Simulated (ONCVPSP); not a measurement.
# An ONCV potential for Hf, from input to tests

Task: generate the file, and judge it by its errors in other configurations, its logarithmic derivatives, its ghosts and its cutoff.

Program: ONCVPSP 4.0.1. Reference atom: PBEsol, scalar-relativistic, spherical and spin-unpolarised. All values are calculated.

## Step 1: Settings

The settings as typed:

- element: hafnium (Hf, Z = 72)
- type: optimised norm-conserving Vanderbilt (ONCV)
- frozen core: [Kr] 4d10
- valence charge: 26
- reference configuration: 4f14 5s2 5p6 5d2 6s1 (charge +1)
- partial waves: 5s+6s: rc 2.00 bohr, ncon 4, nbas 7, qcut 7.7 1/bohr, 2 projectors; 5p: rc 1.75 bohr, ncon 5, nbas 9, qcut 8.2 1/bohr, 2 projectors, debl 2.1 Ha; 5d: rc 2.20 bohr, ncon 4, nbas 8, qcut 3.8 1/bohr, 2 projectors, debl 1.9 Ha; 4f: rc 0.90 bohr, ncon 4, nbas 8, qcut 18.3 1/bohr, 2 projectors, debl 2.1 Ha
- local potential: polynomial inside 0.60 bohr (lpopt 5, dvloc0 0 Ha)
- core correction: Teter function, fcfact 2.75, rcfact 1.75

## Step 2: Generating the potential

Hf.dat

```
# ATOM AND REFERENCE CONFIGURATION
# atsym  z   nc   nv     iexc    psfile
  Hf 72.00    9    5  -116133      upf
#
#   n    l    f
    1    0    2.00
    2    0    2.00
    2    1    6.00
    3    0    2.00
    3    1    6.00
    3    2   10.00
    4    0    2.00
    4    1    6.00
    4    2   10.00
    4    3   14.00
    5    0    2.00
    5    1    6.00
    5    2    2.00
    6    0    1.00
#
# PSEUDOPOTENTIAL AND OPTIMIZATION
# lmax
    3
#
#   l,   rc,      ep,       ncon, nbas, qcut
    0    2.00    0.00    4    7    7.70
    1    1.75    0.00    5    9    8.20
    2    2.20    0.00    4    8    3.80
    3    0.90    0.00    4    8   18.30
#
# LOCAL POTENTIAL
# lloc, lpopt,  rc(5),   dvloc0
    4    5    0.60    0.00
#
# VANDERBILT-KLEINMAN-BYLANDER PROJECTORs
# l, nproj, debl
    0    2    3.70
    1    2    2.10
    2    2    1.90
    3    2    2.10
#
# MODEL CORE CHARGE
# icmod, fcfact, rcfact
    3    2.75    1.75
#
# LOG DERIVATIVE ANALYSIS
# epsh1, epsh2, depsh
   -4.00    5.00    0.02
#
# OUTPUT GRID
# rlmax, drl
    6.00    0.01
#
# TEST CONFIGURATIONS
# ncnf
    4
# nvcnf
#   n    l    f
    5
    4    3   14.00
    5    0    2.00
    5    1    6.00
    5    2    2.00
    6    0    2.00
#
    5
    4    3   14.00
    5    0    2.00
    5    1    6.00
    5    2    2.00
    6    0    0.00
#
    5
    4    3   14.00
    5    0    2.00
    5    1    6.00
    5    2    1.00
    6    0    0.00
#
    5
    4    3   14.00
    5    0    2.00
    5    1    5.00
    5    2    2.00
    6    0    2.00
#
```

Run with:

```console
$ oncvpsp.x < Hf.dat > Hf.out
```

The output, Hf.out (without the consistency checks and plot data):

```text
ONCVPSP  (Optimized Norm-Conservinng Vanderbilt PSeudopotential)
scalar-relativistic version 4.0.1

#   n    l    f        energy (Ha)
    1    0    2.00    -2.3986546E+03
    2    0    2.00    -4.1043691E+02
    2    1    6.00    -3.6044343E+02
    3    0    2.00    -9.3708013E+01
    3    1    6.00    -7.8775709E+01
    3    2   10.00    -6.1100928E+01
    4    0    2.00    -1.9071561E+01
    4    1    6.00    -1.4172707E+01
    4    2   10.00    -7.8448212E+00
    4    3   14.00    -8.7514208E-01
    5    0    2.00    -2.7192394E+00
    5    1    6.00    -1.5637941E+00
    5    2    2.00    -3.3990324E-01
    6    0    1.00    -4.0451831E-01

Reference configufation results
  iterations    38
  all-electron total energy (Ha)   -1.50733674D+04

Begin loop to  construct optimized pseudo wave functions
and semi-local pseudopoentials for all angular momenta

Calculating optimized projector #   1

 for l=   0

    Fraction of norm inside rc  0.974387
    Optimizing pswf for qcut=   7.70 a_B^-1,  ecut=  29.65 Ha
    Residual kinetic energy error=  5.63D-08 Ha

    Energy error per electron        Cutoff
         Ha          eV             Ha
         0.01000     0.27211       12.48
         0.00100     0.02721       17.05
         0.00010     0.00272       20.78
         0.00001     0.00027       23.79

Calculating optimized projector #   2

 for l=   0

    Fraction of norm inside rc  0.105278
    Optimizing pswf for qcut=   7.70 a_B^-1,  ecut=  29.65 Ha
    Residual kinetic energy error=  4.47D-08 Ha

    Energy error per electron        Cutoff
         Ha          eV             Ha
         0.01000     0.27211       10.11
         0.00100     0.02721       15.98
         0.00010     0.00272       20.29
         0.00001     0.00027       23.74

   Wellstate for l =  1  n =  7
     eigenvalue =   0.5362
     asymptotic potential =   1.0362
     half-point radius =  5.2138

Calculating optimized projector #   1

 for l=   1

    Fraction of norm inside rc  0.826122
    Optimizing pswf for qcut=   8.19 a_B^-1,  ecut=  33.53 Ha
    Residual kinetic energy error=  6.09D-06 Ha

    Energy error per electron        Cutoff
         Ha          eV             Ha
         0.01000     0.27211       17.33
         0.00100     0.02721       24.02
         0.00010     0.00272       28.60
         0.00001     0.00027       32.90

Calculating optimized projector #   2

 for l=   1

    Fraction of norm inside rc  0.049770
    Optimizing pswf for qcut=   8.19 a_B^-1,  ecut=  33.53 Ha
    Residual kinetic energy error=  2.62D-06 Ha

    Energy error per electron        Cutoff
         Ha          eV             Ha
         0.01000     0.27211        7.42
         0.00100     0.02721       21.10
         0.00010     0.00272       26.88
         0.00001     0.00027       31.16

   Wellstate for l =  2  n =  7
     eigenvalue =   1.5601
     asymptotic potential =   2.0601
     half-point radius =  4.2262

Calculating optimized projector #   1

 for l=   2

    Fraction of norm inside rc  0.554745
    Optimizing pswf for qcut=   3.79 a_B^-1,  ecut=   7.19 Ha
    Residual kinetic energy error=  1.28D-02 Ha

    Energy error per electron        Cutoff
         Ha          eV             Ha
         0.01000     0.27211        7.54
         0.00100     0.02721       32.99
         0.00010     0.00272       47.57
         0.00001     0.00027       60.65

Calculating optimized projector #   2

 for l=   2

    Fraction of norm inside rc  0.125085
    Optimizing pswf for qcut=   3.79 a_B^-1,  ecut=   7.19 Ha
    Residual kinetic energy error=  3.56D-02 Ha

    Energy error per electron        Cutoff
         Ha          eV             Ha
         0.01000     0.27211        8.78
         0.00100     0.02721       16.38
         0.00010     0.00272       31.55
         0.00001     0.00027       49.71

   Wellstate for l =  3  n =  5
     eigenvalue =   1.2249
     asymptotic potential =   1.7249
     half-point radius =  2.5410

Calculating optimized projector #   1

 for l=   3

    Fraction of norm inside rc  0.791550
    Optimizing pswf for qcut=  18.28 a_B^-1,  ecut= 167.11 Ha
    Residual kinetic energy error=  7.89D-05 Ha

    Energy error per electron        Cutoff
         Ha          eV             Ha
         0.01000     0.27211      135.17
         0.00100     0.02721      151.05
         0.00010     0.00272      166.52
         0.00001     0.00027      342.06

Calculating optimized projector #   2

 for l=   3

    Fraction of norm inside rc  0.047809
    Optimizing pswf for qcut=  18.28 a_B^-1,  ecut= 167.11 Ha
    Residual kinetic energy error=  2.24D-05 Ha

    Energy error per electron        Cutoff
         Ha          eV             Ha
         0.01000     0.27211      119.37
         0.00100     0.02721      141.02
         0.00010     0.00272      157.60
         0.00001     0.00027      192.21

Construct Vanderbilt / Kleinmman-Bylander projectors

B matrix Hermiticity error, ll=   0
   1   2    2.8697E-04

  Orthonormal projector coefficients  3.1049E+01  1.9541E+00

B matrix Hermiticity error, ll=   1
   1   2   -2.0881E-04

  Orthonormal projector coefficients  2.3062E+01  1.4659E+00

B matrix Hermiticity error, ll=   2
   1   2   -1.3538E-04

  Orthonormal projector coefficients  1.0263E+01 -4.3468E+00

B matrix Hermiticity error, ll=   3
   1   2    5.7636E-04

  Orthonormal projector coefficients -1.8924E+01 -8.8450E+00

Model core correction analysis
  based on d2Exc/dn_idn_j

d2excae - all-electron derivatives

   -2.252399D-02   -1.171689D-02   -8.463871D-03   -2.892182D-03
   -1.135116D-03
   -1.171672D-02   -2.667766D-02   -2.336083D-02   -9.534393D-03
   -1.933249D-03
   -8.463750D-03   -2.336082D-02   -2.384061D-02   -1.378004D-02
   -3.635505D-03
   -2.892107D-03   -9.534282D-03   -1.377973D-02   -2.132666D-02
   -2.034970D-02
   -1.134974D-03   -1.932848D-03   -3.634064D-03   -2.033965D-02
   -3.577666D-02

d2excps - pseudofunction derivatives with no core correction

   -4.299332D-02   -1.886533D-02   -1.069503D-02   -2.736293D-03
   -1.813127D-03
   -1.886536D-02   -2.517683D-02   -2.295007D-02   -9.187841D-03
   -1.927233D-03
   -1.069495D-02   -2.294997D-02   -2.469612D-02   -1.410993D-02
   -3.636285D-03
   -2.736218D-03   -9.187670D-03   -1.410959D-02   -2.207815D-02
   -2.033510D-02
   -1.813004D-03   -1.926840D-03   -3.634850D-03   -2.032506D-02
   -3.577213D-02

rms 2nd derivative error    4.632347E-03

rmatch, rhocmatch    0.6757   46.8872

Teter function model core charge with specified parameters

d2excps - pseudofunction derivatives with core correction

   -2.951657D-02   -1.285455D-02   -7.746072D-03   -2.335687D-03
   -1.273530D-03
   -1.285454D-02   -1.878996D-02   -1.828457D-02   -8.374174D-03
   -1.505196D-03
   -7.745999D-03   -1.828443D-02   -2.101637D-02   -1.343079D-02
   -3.377378D-03
   -2.335607D-03   -8.373971D-03   -1.343042D-02   -2.196784D-02
   -2.030186D-02
   -1.273390D-03   -1.504779D-03   -3.375944D-03   -2.029182D-02
   -3.573080D-02

rms 2nd derivative error    2.674004E-03

Pseudoatom total energy -300.768485

Diagnostic tests using Vanderbilt-Kleinman-Bylander pseudopotentials
  1 or more projectors used as specified by nproj input data

   l    rcore       rmatch      e in        delta e   norm test  slope test

   0   2.0072108   2.0681540  -2.7192394   0.0000020   1.0001883   1.0001740
   0   2.0072108   2.0681540  -0.4045183   0.0000020   1.0000300   1.0000242

   1   1.7596950   1.8131232  -1.5637941  -0.0000020   1.0001341   1.0001465
   1   1.7596950   1.8131232   0.5362059   0.0000235   1.0003309   1.0003309

   2   2.2088218   2.2758864  -0.3399032  -0.0000001   1.0000479   1.0000492
   2   2.2088218   2.2758864   1.5600968   0.0000223   1.0001786   1.0001786

   3   0.9004582   0.9277981  -0.8751421   0.0000132   1.0004725   1.0004339
   3   0.9004582   0.9277981   1.2248579  -0.0000334   1.0008445   1.0008445

 Testing for bound ghosts
   n   l    E NL Schr. Eq   E Basis Diag.   E Cutoff

       0                      -31.045810     47.43  WARNING - GHOST(-)
   1   0       -2.719237       -2.719179     47.43
   2   0       -0.404516       -0.388475     47.43

       1                      -11.785459    127.86  WARNING - GHOST(-)
   2   1       -1.563796       -1.563773    127.86

       2                       -3.219517     70.52  WARNING - GHOST(-)
   3   2       -0.339903       -0.337892     70.52

   4   3       -0.875129       -0.870123    479.59

 Testing for highly-localized positive-energy ghosts
       l    <radius>/rc     E Basis Diag.   E Cutoff

       0        0.836066        5.463707     47.43  WARNING - GHOST(+)

Test configuration 0

   n   l     f        eae           eps        diff
   1   0  2.0000-2398.65458999
   2   0  2.0000 -410.43690536
   2   1  6.0000 -360.44342818
   3   0  2.0000  -93.70801255
   3   1  6.0000  -78.77570859
   3   2 10.0000  -61.10092835
   4   0  2.0000  -19.07156123
   4   1  6.0000  -14.17270691
   4   2 10.0000   -7.84482118
   4   3 14.0000   -0.87514208   -0.87512891    1.32D-05
   5   0  2.0000   -2.71923942   -2.71923745    1.97D-06
   5   1  6.0000   -1.56379413   -1.56379614   -2.01D-06
   5   2  2.0000   -0.33990324   -0.33990334   -1.06D-07
   6   0  1.0000   -0.40451831   -0.40451627    2.05D-06

    Total energies and differences
      AE_ref= -1.50733674D+04  AE_tst= -1.50733674D+04  dif=  0.00D+00
      PS_ref= -3.00768485D+02  PS_tst= -3.00768485D+02  dif=  5.12D-13
      PSP excitation error= -5.12D-13

Test configuration 1

   n   l     f        eae           eps        diff
   1   0  2.0000-2398.39720691
   2   0  2.0000 -410.18110614
   2   1  6.0000 -360.18756294
   3   0  2.0000  -93.45226497
   3   1  6.0000  -78.51995669
   3   2 10.0000  -60.84525458
   4   0  2.0000  -18.81576898
   4   1  6.0000  -13.91693594
   4   2 10.0000   -7.58914458
   4   3 14.0000   -0.61959107   -0.61755865    2.03D-03
   5   0  2.0000   -2.46372161   -2.46296504    7.57D-04
   5   1  6.0000   -1.30789827   -1.30773313    1.65D-04
   5   2  2.0000   -0.09975201   -0.09974508    6.93D-06
   6   0  2.0000   -0.18856159   -0.18855543    6.16D-06

    Total energies and differences
      AE_ref= -1.50733674D+04  AE_tst= -1.50736617D+04  dif= -2.94D-01
      PS_ref= -3.00768485D+02  PS_tst= -3.01062905D+02  dif= -2.94D-01
      PSP excitation error=  9.54D-05

Test configuration 2

   n   l     f        eae           eps        diff
   1   0  2.0000-2398.95594045
   2   0  2.0000 -410.73604171
   2   1  6.0000 -360.74267245
   3   0  2.0000  -94.00663328
   3   1  6.0000  -79.07433985
   3   2 10.0000  -61.39951363
   4   0  2.0000  -19.37032876
   4   1  6.0000  -14.47149218
   4   2 10.0000   -8.14353910
   4   3 14.0000   -1.17359152   -1.17616460   -2.57D-03
   5   0  2.0000   -3.01755894   -3.01844443   -8.85D-04
   5   1  6.0000   -1.86120774   -1.86142304   -2.15D-04
   5   2  2.0000   -0.61348959   -0.61352468   -3.51D-05

    Total energies and differences
      AE_ref= -1.50733674D+04  AE_tst= -1.50728469D+04  dif=  5.20D-01
      PS_ref= -3.00768485D+02  PS_tst= -3.00247803D+02  dif=  5.21D-01
      PSP excitation error= -1.92D-04

Test configuration 3

   n   l     f        eae           eps        diff
   1   0  2.0000-2399.40796127
   2   0  2.0000 -411.18973157
   2   1  6.0000 -361.19643966
   3   0  2.0000  -94.45656580
   3   1  6.0000  -79.52430692
   3   2 10.0000  -61.85010370
   4   0  2.0000  -19.82068475
   4   1  6.0000  -14.92222272
   4   2 10.0000   -8.59482680
   4   3 14.0000   -1.62402517   -1.62107881    2.95D-03
   5   0  2.0000   -3.46614442   -3.46400956    2.13D-03
   5   1  6.0000   -2.29881131   -2.29776506    1.05D-03
   5   2  1.0000   -0.99585422   -0.99504857    8.06D-04

    Total energies and differences
      AE_ref= -1.50733674D+04  AE_tst= -1.50720467D+04  dif=  1.32D+00
      PS_ref= -3.00768485D+02  PS_tst= -2.99447762D+02  dif=  1.32D+00
      PSP excitation error= -3.28D-05

Test configuration 4

   n   l     f        eae           eps        diff
   1   0  2.0000-2398.88179645
   2   0  2.0000 -410.65053287
   2   1  6.0000 -360.65863560
   3   0  2.0000  -93.91117351
   3   1  6.0000  -78.97911327
   3   2 10.0000  -61.30482146
   4   0  2.0000  -19.27731018
   4   1  6.0000  -14.37945688
   4   2 10.0000   -8.05223789
   4   3 14.0000   -1.07762059   -1.07788837   -2.68D-04
   5   0  2.0000   -2.90421992   -2.90812706   -3.91D-03
   5   1  5.0000   -1.72832032   -1.73186703   -3.55D-03
   5   2  2.0000   -0.43972698   -0.43896192    7.65D-04
   6   0  2.0000   -0.45501403   -0.45512166   -1.08D-04

    Total energies and differences
      AE_ref= -1.50733674D+04  AE_tst= -1.50721529D+04  dif=  1.21D+00
      PS_ref= -3.00768485D+02  PS_tst= -2.99550798D+02  dif=  1.22D+00
      PSP excitation error= -3.16D-03
```

Run time: 6.4 s. Hardware: 1 thread of Intel Xeon 6975P-C, shared host.

All-electron and pseudo partial waves u(r) = r·R(r), from the program's wave files:

| r (bohr) | 5p AE | 5p PS | 5d AE | 5d PS |
| --- | --- | --- | --- | --- |
| 0.110 | 0.2126 | 0.0124 | 0.1878 | 0.0007 |
| 0.220 | 0.1035 | 0.0520 | -0.0010 | 0.0062 |
| 0.330 | -0.4235 | 0.1235 | -0.2422 | 0.0215 |
| 0.440 | -0.4672 | 0.2291 | -0.2818 | 0.0518 |
| 0.550 | -0.1646 | 0.3654 | -0.1745 | 0.1000 |
| 0.660 | 0.2226 | 0.5207 | -0.0097 | 0.1645 |
| 0.770 | 0.5560 | 0.6772 | 0.1595 | 0.2406 |
| 0.880 | 0.7914 | 0.8146 | 0.3091 | 0.3229 |
| 0.990 | 0.9303 | 0.9164 | 0.4313 | 0.4077 |
| 1.100 | 0.9907 | 0.9728 | 0.5258 | 0.4930 |
| 1.210 | 0.9934 | 0.9827 | 0.5953 | 0.5752 |
| 1.320 | 0.9568 | 0.9529 | 0.6435 | 0.6474 |
| 1.430 | 0.8959 | 0.8951 | 0.6744 | 0.7009 |
| 1.540 | 0.8217 | 0.8215 | 0.6914 | 0.7290 |
| 1.650 | 0.7419 | 0.7418 | 0.6974 | 0.7323 |
| 1.760 | 0.6617 | 0.6616 | 0.6950 | 0.7181 |
| 1.870 | 0.5846 | 0.5845 | 0.6861 | 0.6966 |
| 1.980 | 0.5126 | 0.5125 | 0.6724 | 0.6751 |
| 2.090 | 0.4466 | 0.4465 | 0.6552 | 0.6553 |
| 2.200 | 0.3872 | 0.3871 | 0.6353 | 0.6353 |
| 2.310 | 0.3342 | 0.3342 | 0.6137 | 0.6137 |
| 2.420 | 0.2875 | 0.2875 | 0.5910 | 0.5909 |
| 2.530 | 0.2466 | 0.2465 | 0.5675 | 0.5675 |
| 2.640 | 0.2109 | 0.2109 | 0.5437 | 0.5436 |
| 2.750 | 0.1800 | 0.1800 | 0.5197 | 0.5197 |
| 2.860 | 0.1534 | 0.1533 | 0.4959 | 0.4959 |

Densities times 4π (e/bohr³); a dash where the program caps the true core:

| r (bohr) | pseudo valence | true core | model core |
| --- | --- | --- | --- |
| 0.110 | 3.052 | – | 125.5 |
| 0.330 | 92.16 | 378.8 | 100.6 |
| 0.550 | 95.89 | 127.9 | 64.09 |
| 0.770 | 29.03 | 20.38 | 31.7 |
| 0.990 | 14.37 | 2.676 | 11.67 |
| 1.210 | 7.997 | 0.3483 | 2.94 |
| 1.430 | 4.295 | 0.04675 | 0.4164 |
| 1.650 | 2.215 | 0.00649 | 0.01527 |
| 1.870 | 1.143 | 0.0009264 | 0.001712 |
| 2.090 | 0.625 | 0.0001356 | 0.001733 |
| 2.310 | 0.3705 | 2.023e-05 | 4.498e-05 |
| 2.530 | 0.2361 | 3.022e-06 | 0.0001097 |
| 2.750 | 0.1593 | 4.368e-07 | 5.775e-05 |

## Step 3: Transferability, from the output's test configurations

The tests as a table, with energies relative to 4f14 5s2 5p6 5d2 6s1.

| valence configuration | charge | ΔE all-electron (eV) | error AE − PS (meV) |
| --- | --- | --- | --- |
| 4f14 5s2 5p6 5d2 6s2 | 0 | -8.009 | +2.6 |
| 4f14 5s2 5p6 5d2 6s0 | +2 | 14.163 | -5.2 |
| 4f14 5s2 5p6 5d1 6s0 | +3 | 35.938 | -0.9 |
| 4f14 5s2 5p5 5d2 6s2 | +1 | 33.049 | -86 |

## Step 4: Does it scatter like the atom?

Taken from the files of the generation run. The phase is arctan(r·R′/R) of the radial function R, unwrapped, with energies in Ha. A pole is an energy at which the radial function vanishes at the test radius. The pseudo phase is shifted by a multiple of π to meet the all-electron one at the reference energy. Levels narrower than the energy grid can be missing from the poles. The last column is the largest difference on the grid between −0.5 and +0.5 Ha.

```tsv
channel	radius (bohr)	reference (Ha)	poles AE	poles PS	window around the reference with phases within 0.05 rad (Ha)	largest difference near zero (rad)
s	2.03	-0.40	-2.54, 3.63	-2.54, 3.47	below 4.5	0.001
p	1.78	-1.56	-0.70	-0.70	the whole range	0.000
d	2.24	-0.34	0.43	-3.21, 0.43	above -3.2	0.000
f	0.91	-0.88	1.00	1.00	the whole range	0.000
```

Phases (rad) along the scan:

| E (Ha) | s AE | s PS | p AE | p PS |
| --- | --- | --- | --- | --- |
| -3.98 | 1.257 | 1.257 | 1.204 | 1.204 |
| -3.50 | 1.148 | 1.148 | 1.123 | 1.123 |
| -3.02 | 0.363 | 0.363 | 0.966 | 0.966 |
| -2.54 | -1.571 | -1.571 | 0.552 | 0.552 |
| -2.06 | -1.761 | -1.761 | -0.546 | -0.546 |
| -1.58 | -1.869 | -1.869 | -1.233 | -1.233 |
| -1.10 | -1.997 | -1.997 | -1.469 | -1.469 |
| -0.62 | -2.222 | -2.222 | -1.588 | -1.588 |
| -0.14 | -2.749 | -2.749 | -1.672 | -1.672 |
| 0.34 | -3.667 | -3.667 | -1.748 | -1.748 |
| 0.82 | -4.195 | -4.196 | -1.835 | -1.835 |
| 1.30 | -4.414 | -4.416 | -1.957 | -1.957 |
| 1.78 | -4.527 | -4.529 | -2.172 | -2.172 |
| 2.26 | -4.596 | -4.600 | -2.642 | -2.644 |
| 2.74 | -4.646 | -4.651 | -3.485 | -3.489 |
| 3.22 | -4.684 | -4.692 | -4.059 | -4.063 |
| 3.70 | -4.717 | -4.732 | -4.311 | -4.313 |
| 4.18 | -4.748 | -4.777 | -4.438 | -4.441 |
| 4.66 | -4.780 | -4.858 | -4.515 | -4.518 |

## Step 5: Convergence and ghost test

Read off the output, the cutoffs (Ha) at which the residual kinetic energy of the hardest occupied pseudo-wave falls to 1 and 0.1 mHa per electron: 151 Ha and 167 Ha.

The program's own ghost test: GHOST(-) flagged for s at -844.8 eV, p at -320.7 eV, d at -87.6 eV; GHOST(+) flagged for s at 148.7 eV.

Cutoff (Ha) at which the first wave of each channel reaches a given error (Ha per electron):

| error | s | p | d | f |
| --- | --- | --- | --- | --- |
| 1.0e-02 | 12.5 | 17.3 | 7.5 | 135.2 |
| 3.2e-03 | 14.9 | 21.1 | 13.8 | 143.7 |
| 1.0e-03 | 17.1 | 24.0 | 33.0 | 151.1 |
| 3.2e-04 | 18.9 | 26.4 | 43.7 | 157.9 |
| 1.0e-04 | 20.8 | 28.6 | 47.6 | 166.5 |
| 3.2e-05 | 22.3 | 30.5 | 51.4 | 248.2 |
| 1.0e-05 | 23.8 | 32.9 | 60.7 | 342.1 |

## Step 6: Summary of results

```
                                                quantity                                             value
  cutoffs for 1 and 0.1 mHa per electron, occupied waves                                 151 Ha and 167 Ha
                                            bound ghosts  s at -844.80 eV, p at -320.70 eV, d at -87.61 eV
                                          GHOST(+) flags                                       s at 149 eV
                            largest test error (AE − PS)                 -86 meV, for 4f14 5s2 5p5 5d2 6s2
largest phase difference near zero energy, channels read                                         0.001 rad
 rms error of d²Exc/dn², without and with the model core                                 4.63 and 2.67 mHa
```

What this shows: A bound ghost (s, p, d) makes it unfit for use: electrons can fall into a state that the atom doesn't have. By total energies transferability is fair: the largest error is 86 meV on 33.0 eV, for 4f14 5s2 5p5 5d2 6s2. By its cutoff, 151 Ha for the looser tolerance, it is very hard. At the looser tolerance the 4f wave is the slowest; 5d needs 33 Ha. Near zero energy the phases of the channels with partial waves agree within 0.001 rad. The pseudo curves have a pole with no partner nearby in the atom's: d at -3.21 Ha. The program also flags highly localised states, GHOST(+) (s).
